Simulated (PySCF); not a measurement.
# One shape, several levels: [SnH3]− (SMILES [H][Sn-]([H])[H])

Wanted: a comparison of 6 runs (B2PLYP/SBKJC, wB97X-V/SBKJC, CCSDTQ/SBKJC, NEVPT2(2,2)/SBKJC, NEVPT2(8,7)/SBKJC, QCISD(T)/SBKJC) of [SnH3]−. The job is set up through a Python script.

Program for the calculation: PySCF 2.14.0.

4 further runs of the same task are left out: 4 set aside as unsound or not needed.

### Step 1. The system as given

[SnH3]− has 4 atoms, charge -1, and is taken as a singlet. As SMILES, `[H][Sn-]([H])[H]`. Geometry: a GFN2-xTB relaxation, a rough one for these elements and not checked as a minimum.

Bond lengths: Sn1–H2 1.948 Å, Sn1–H3 1.948 Å, Sn1–H4 1.949 Å. Angles: H2–Sn1–H3 93.3°, H2–Sn1–H4 93.4°, H3–Sn1–H4 93.5°.

### Step 2. A single-point energy at B2PLYP/SBKJC (core potential) (run 1)

Input file mol.xyz:

```xyz
4
H3Sn
Sn    -0.006380     0.005730     0.791670
H      1.637790    -0.033600    -0.251650
H     -0.786860     1.432510    -0.280410
H     -0.844540    -1.404640    -0.259610
```

Input file input.py:

```python
# [SnH3]-
from pyscf import gto, dft, mp

system = gto.Mole()
system.atom = 'mol.xyz'
system.ecp = {'Sn': 'sbkjc'}
system.basis = 'sbkjc'
system.verbose = 3
system.max_memory = 1860
system.charge = -1
system.build()

ks = dft.RKS(system)
ks.xc = '0.53*HF + 0.47*B88, 0.73*LYP'
ks.conv_tol = 1e-10
ks.grids.level = 5
ks.kernel()
if not ks.converged:
    ks = ks.newton().run(ks.mo_coeff, ks.mo_occ)

pt = mp.MP2(ks).run()
e_tot = ks.e_tot + 0.27 * pt.e_corr
print('PT2 part  %.8f' % (0.27 * pt.e_corr))
print(f'total energy: {e_tot:.8f} hartree')
```

Started as:

```sh
$ OMP_NUM_THREADS=1 python input.py
```

The program printed:

```text
converged SCF energy = -5.09289305616128
E(RMP2) = -5.16375155799918  E_corr = -0.0708585018378973
E(SCS-RMP2) = -5.17474332951616  E_corr = -0.0818502733548758
PT2 part  -0.01913180
total energy: -5.11202485 hartree
```

Run time: 3.3 s. Hardware: 1 thread of AMD EPYC 7R43 (Zen 3), shared host; peak memory 0.16 GiB.

### Step 3. A single-point energy at wB97X-V/SBKJC (core potential) (run 2)

Input file run.py:

```python
from pyscf import gto, dft

mol = gto.Mole()
mol.atom = [
    ('Sn', (-0.006380, 0.005730, 0.791670)),
    ('H', (1.637790, -0.033600, -0.251650)),
    ('H', (-0.786860, 1.432510, -0.280410)),
    ('H', (-0.844540, -1.404640, -0.259610)),
]
mol.ecp = {'Sn': 'sbkjc'}
mol.charge = -1
mol.spin = 0
mol.max_memory = 1860
mol.verbose = 3
mol.basis = 'sbkjc'
mol.build()

mf = dft.RKS(mol)
mf.xc = 'wb97x-v'
mf.conv_tol = 1e-10
mf.grids.level = 5
mf.nlcgrids.level = 1
mf.kernel()
if not mf.converged:
    mf = mf.newton().run(mf.mo_coeff, mf.mo_occ)

e_final = mf.e_tot
print('Final energy', e_final)
```

Started as:

```sh
$ OMP_NUM_THREADS=1 python run.py
```

The program printed:

```text
converged SCF energy = -5.16294184793287
Final energy -5.162941847932872
```

Run time: 17 s. Hardware: 1 thread of AMD EPYC 7R43 (Zen 3), shared host; peak memory 0.15 GiB.

Runs 3 to 4 aren't shown in full; the table further down has their settings and results.

### Step 4. The energy at NEVPT2(8,7)/SBKJC (core potential) (run 5)

Input file job.py:

```python
import numpy
from pyscf import gto, scf, mp, mcscf, mrpt

system = gto.M(
    atom='''
Sn      -0.006380       0.005730       0.791670
H        1.637790      -0.033600      -0.251650
H       -0.786860       1.432510      -0.280410
H       -0.844540      -1.404640      -0.259610
''',
    spin=0,
    max_memory=1860,
    verbose=3,
    charge=-1,
    ecp={'Sn': 'sbkjc'},
    basis='sbkjc',
)

calc0 = scf.RHF(system)
calc0.conv_tol = 1e-10
calc0.kernel()
if not calc0.converged:
    calc0 = calc0.newton().run(calc0.mo_coeff, calc0.mo_occ)

pt = mp.MP2(scf.addons.convert_to_uhf(calc0)).run()
noons, natorbs = mcscf.addons.make_natural_orbitals(pt)
print('natural occupations', numpy.round(noons[:40], 4))
cas = mcscf.CASSCF(calc0, 7, 8)
cas.fix_spin_(ss=0.0)
cas.natorb = True
cas.kernel(natorbs)
e_pt2 = mrpt.NEVPT(cas).kernel()
e_final = cas.e_tot + e_pt2
print('E(%s) = %.9f' % ('NEVPT2', e_final))
```

Started as:

```sh
$ OMP_NUM_THREADS=1 python job.py
```

The program printed:

```text
converged SCF energy = -4.96534393831814
E(UMP2) = -5.0182286412789  E_corr = -0.0528847029607561
E(SCS-UMP2) = -5.02642767780246  E_corr = -0.0610837394843143
natural occupations [1.9896e+00 1.9785e+00 1.9785e+00 1.9779e+00 2.1100e-02 2.1100e-02
 1.8100e-02 5.5000e-03 3.1000e-03 3.1000e-03 1.2000e-03 1.0000e-03
 1.0000e-03 2.0000e-04]
CASSCF energy = -5.02397304027908
CASCI E = -5.02397304027908  E(CI) = -8.84358010894770  S^2 = 0.0000000
Sr    (-1)',   E = -0.00852634098657
Si    (+1)',   E = -0.00000000000000
Sijrs (0)  ,   E = 0.00000000000000
Sijr  (+1) ,   E = -0.00000000000000
Srsi  (-1) ,   E = -0.00000000000000
Srs   (-2) ,   E = -0.00601218248037
Sij   (+2) ,   E = 0.00000000000000
Sir   (0)' ,   E = -0.00000000000000
Nevpt2 Energy = -0.014538523466938
E(NEVPT2) = -5.038511564
```

Run time: 2.4 s. Hardware: 1 thread of AMD EPYC 7R43 (Zen 3), shared host; peak memory 0.12 GiB.

### Step 5. The energy at QCISD(T)/SBKJC (core potential) (run 6)

Input file calc.py:

```python
from pyscf import gto, cc

mol = gto.Mole()
mol.atom = [
    ('Sn', (-0.006380, 0.005730, 0.791670)),
    ('H', (1.637790, -0.033600, -0.251650)),
    ('H', (-0.786860, 1.432510, -0.280410)),
    ('H', (-0.844540, -1.404640, -0.259610)),
]
mol.spin = 0
mol.ecp = {'Sn': 'sbkjc'}
mol.max_memory = 1860
mol.basis = 'sbkjc'
mol.verbose = 3
mol.charge = -1
mol.build()

mf = mol.RHF()
mf.conv_tol = 1e-10
mf.kernel()
if not mf.converged:
    mf = mf.newton().run(mf.mo_coeff, mf.mo_occ)

mycc = cc.QCISD(mf)
mycc.kernel()
e_t = mycc.qcisd_t()
etot = mycc.e_tot + e_t
print('Final energy', etot)
```

Started as:

```sh
$ OMP_NUM_THREADS=1 python calc.py
```

The program printed:

```text
converged SCF energy = -4.96534393831814
E(QCISD) = -5.043066554749364  E_corr = -0.07772261643122237
QCISD(T) correction = -0.000782937030565119
Final energy -5.0438494917799295
```

Run time: 2 s. Hardware: 1 thread of AMD EPYC 7R43 (Zen 3), shared host; peak memory 0.11 GiB.

### Step 6. All runs side by side

```
run                               level  frozen core orbitals  nlc grid  energy (Eh)  HOMO energy (eV)  LUMO energy (eV)  HOMO–LUMO gap (eV)  wall time
  1       B2PLYP/SBKJC (core potential)                     0         –    -5.112025             -1.05              6.42                7.47      3.3 s
  2      wB97X-V/SBKJC (core potential)                     –         1    -5.162942             -2.33              7.26                9.60       17 s
  3       CCSDTQ/SBKJC (core potential)                     0         –    -5.044222             -2.27              7.82               10.09      2 min
  4  NEVPT2(2,2)/SBKJC (core potential)                     –         –    -5.023882             -2.27              7.82               10.09      2.3 s
  5  NEVPT2(8,7)/SBKJC (core potential)                     –         –    -5.038512             -2.27              7.82               10.09      2.4 s
  6     QCISD(T)/SBKJC (core potential)                     0         –    -5.043849             -2.27              7.82               10.09        2 s
```

### Step 7. Results

| quantity | value |
| --- | --- |
| run 6: total energy | -5.04385 Eh |
| run 6: HOMO energy (Hartree–Fock orbitals) | -2.27 eV |
| run 6: LUMO energy (Hartree–Fock orbitals) | 7.82 eV |
| run 6: HOMO–LUMO gap (to an unbound level, set by the basis) | 10.09 eV |
| run 6: correlation energy | -78.5 mEh |
| run 6: (T) correction | -0.78 mEh |
| run 6: T1 diagnostic | 0.017 |

In words: Totals of different functionals can't be ranked against each other. All runs together took 2.5 min, the longest 2 min.
